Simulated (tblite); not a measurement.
# CH4AlNS (SMILES [NH2][AlH][CH]=S) at GFN1-xTB

Aim: the energy change on altering one bond length of CH4AlNS at GFN1-xTB, from 2 runs. 

The calculation is run with tblite 0.8.0.

33 further runs of the same task are left out: 33 set aside as unsound or not needed.

### Step 1. The structure to begin with

CH4AlNS: 8 atoms, total charge 0, spin state singlet. SMILES: `[NH2][AlH][CH]=S`. The shape comes from GFN2-xTB, which is rough for such elements, and wasn't checked as a minimum. This is one conformer, not always the lowest.

Bond lengths: N1–Al2 1.772 Å, Al2–C3 1.999 Å, C3–S4 1.638 Å, N1–H5 1.013 Å, N1–H6 1.015 Å, Al2–H7 1.530 Å, C3–H8 1.093 Å. Angles: N1–Al2–C3 121.6°, Al2–C3–S4 106.4°, N1–Al2–H7 122.4°, C3–Al2–H7 115.9°, Al2–N1–H5 124.9°, Al2–N1–H6 127.0°, Al2–C3–H8 138.2°, S4–C3–H8 115.4°, H5–N1–H6 108.2°.

### Step 2. Energy and gradient at GFN1-xTB

Contents of start.xyz:

```xyz
8
start geometry
N     -0.835360     1.219550     0.596550
Al     0.609030     0.221200     0.357470
C      0.573530    -1.415910    -0.788560
S     -0.933990    -1.503310    -1.422760
H     -0.878840     2.044530     1.182770
H     -1.749930     1.080450     0.177760
H      1.956910     0.562470     0.994760
H      1.258660    -2.208990    -1.097990
```

Contents of job.py:

```python
import json
import numpy as np
from tblite.interface import Calculator
from tblite.interface import symbols_to_numbers

symbols = list(map(str, np.loadtxt("start.xyz", skiprows=2, usecols=0, dtype=str, ndmin=1)))
numbers = np.array(symbols_to_numbers(symbols))
positions = np.loadtxt("start.xyz", skiprows=2, usecols=(1, 2, 3), ndmin=2) / 0.52917721

calc = Calculator("GFN1-xTB", numbers, positions, charge=0, uhf=0)
calc.set("verbosity", 0)
calc.set("accuracy", 0.1)
calc.add("spin-polarization", 1.0)
wfn = calc.singlepoint()

print(f"Energy: {wfn.get('energy'):.8f} Eh")
eps = np.atleast_2d(wfn.get("orbital-energies")) * 27.211386
occ = np.atleast_2d(wfn.get("orbital-occupations"))
filled = occ.sum(axis=0) if eps.shape[0] == 1 else occ[0]
homo = np.nonzero(filled > 0.5)[0].max()
print(f"HOMO {eps[0, homo]:.4f} eV")
if homo + 1 < eps.shape[1]:
    print(f"LUMO {eps[0, homo + 1]:.4f} eV, gap {eps[0, homo + 1] - eps[0, homo]:.4f} eV")
mu = wfn.get("dipole") * 2.541746
print(f"dipole: {np.linalg.norm(mu):.4f} D, components " + " ".join(f"{c:.4f}" for c in mu))
q = wfn.get("charges")
g = wfn.get("gradient")
print("atom     charge      dE/dx        dE/dy        dE/dz   (Eh/bohr)")
for i, s in enumerate(symbols):
    print(f"{s:<2}{i + 1:<3} {q[i]:9.4f} {g[i, 0]:12.7f} {g[i, 1]:12.7f} {g[i, 2]:12.7f}")
print(f"gradient norm {np.linalg.norm(g):.6f} Eh/bohr")
out = {k: np.asarray(wfn.get(k)).tolist() for k in ("energy", "gradient", "charges", "dipole", "orbital-energies", "orbital-occupations")}
out.update(symbols=symbols, positions=(positions * 0.529177210903).tolist())
json.dump(out, open("results.json", "w"))
```

On the command line:

```console
$ python job.py
```

The log of the run:

```text
Energy: -12.39281630 Eh
HOMO -10.0445 eV
LUMO -8.6149 eV, gap 1.4297 eV
dipole: 1.0745 D, components 0.1217 0.8118 0.6934
atom     charge      dE/dx        dE/dy        dE/dz   (Eh/bohr)
N 1     -0.5713    0.0048573   -0.0005530    0.0013456
Al2      0.3899   -0.0070887    0.0118759    0.0055751
C 3     -0.0084    0.0060743   -0.0082701   -0.0044234
S 4     -0.1267    0.0063871    0.0038810    0.0054770
H 5      0.2092   -0.0005150    0.0016727    0.0011496
H 6      0.2067   -0.0031029   -0.0004704   -0.0016720
H 7     -0.1292   -0.0042476   -0.0055247   -0.0049531
H 8      0.0298   -0.0023645   -0.0026114   -0.0024988
gradient norm 0.023824 Eh/bohr
```

Wall time 0.18 s (1 thread of Intel Xeon at 2.70GHz, shared host).

### Step 3. The distorted shape, same level

Contents of run.py:

```python
import json
import numpy as np
from ase import Atom, Atoms
from tblite.ase import TBLite
from ase.units import kcal, mol as mol_
from ase.units import Debye

molecule = Atoms([
    Atom("N", (-1.177899, 1.616060, 0.751253)),
    Atom("Al", (0.266491, 0.617710, 0.512173)),
    Atom("C", (0.230991, -1.019400, -0.633857)),
    Atom("S", (-1.276529, -1.106800, -1.268057)),
    Atom("H", (-1.221379, 2.441040, 1.337473)),
    Atom("H", (-2.092469, 1.476960, 0.332463)),
    Atom("H", (1.614371, 0.958980, 1.149463)),
    Atom("H", (1.258660, -2.208990, -1.097990)),
])
start = molecule.get_positions()

molecule.calc = TBLite(method="GFN1-xTB", accuracy=0.1, spin_polarization=1.0)
print(f"Energy: {molecule.get_potential_energy() / (kcal / mol_):.6f} kcal/mol")
print(f"Dipole: {np.linalg.norm(molecule.get_dipole_moment()) / Debye:.4f} D")
for a, q in zip(molecule, molecule.get_charges()):
    print(f"{a.symbol}{a.index + 1} {q:+.4f}")
print("Forces (eV/angstrom):")
for a, F in zip(molecule, molecule.get_forces()):
    print(f"{a.symbol:<2} {F[0]:11.6f} {F[1]:11.6f} {F[2]:11.6f}")
json.dump(dict(energy=molecule.get_potential_energy(), forces=molecule.get_forces().tolist(), dipole=molecule.get_dipole_moment().tolist(), charges=molecule.get_charges().tolist(),
               symbols=molecule.get_chemical_symbols(), start=start.tolist(), final=molecule.positions.tolist()), open("results.json", "w"))
```

On the command line:

```console
$ python run.py
```

The log of the run:

```text
------------------------------------------------------------
  cycle        total energy    energy error   density error
------------------------------------------------------------
      1     -12.23065665042  -1.2312363E+01   3.6890061E-01
      2     -12.26990273040  -3.9246080E-02   2.3947036E-01
      3     -12.26189054302   8.0121874E-03   1.5136528E-01
      4     -12.32726847899  -6.5377936E-02   3.2899942E-02
      5     -12.32745141110  -1.8293212E-04   9.3358597E-03
      6     -12.32775321707  -3.0180597E-04   2.1142054E-03
      7     -12.32776082887  -7.6117978E-06   4.4414290E-04
      8     -12.32776114215  -3.1327788E-07   2.0286072E-04
      9     -12.32776128667  -1.4452155E-07   7.4596512E-05
     10     -12.32776129714  -1.0472114E-08   1.7041598E-05
     11     -12.32776129802  -8.7592333E-10   9.8029545E-07
------------------------------------------------------------

 total:                                   0.008 sec
Energy: -7735.787006 kcal/mol
Dipole: 2.1237 D
N1 -0.5699
Al2 +0.3913
C3 +0.0298
S4 -0.1068
H5 +0.2109
H6 +0.2083
H7 -0.1193
H8 -0.0444
Forces (eV/angstrom):
N    -0.260813    0.025836   -0.072201
Al    0.525329   -0.613004   -0.240543
C     0.808480   -2.007774   -1.093148
S     0.839392   -0.248686    0.123745
H     0.032537   -0.098418   -0.066477
H     0.169348    0.016290    0.084178
H     0.110287    0.198499    0.164095
H    -2.224560    2.727257    1.100350
```

It took 0.2 s on 1 thread of Intel Xeon at 2.70GHz, shared host.

### Step 4. Summary of results

At GFN1-xTB:

| quantity | value |
| --- | --- |
| first shape: total energy | -12.39282 Eh |
| first shape: dipole moment | 1.07 D |
| first shape: HOMO energy | -10.04 eV |
| first shape: LUMO energy | -8.61 eV |
| first shape: HOMO–LUMO gap | 1.43 eV |
| first shape: largest force on an atom | 0.767 eV/Å |
| distorted shape: total energy | -12.32776 Eh |
| distorted shape: dipole moment | 2.12 D |
| distorted shape: largest force on an atom | 3.687 eV/Å |
| energy change with the C3–H8 bond stretched from 1.093 to 1.639 Å | 1.770 eV |

In words: With the C3–H8 bond stretched from 1.093 to 1.639 Å the energy rises by 1.77 eV (41 kcal/mol). The first shape isn't relaxed at this level, so the change isn't measured from a minimum. The largest force (first shape) is 0.77 eV/Å: the shape isn't a stationary point for this species at this level.
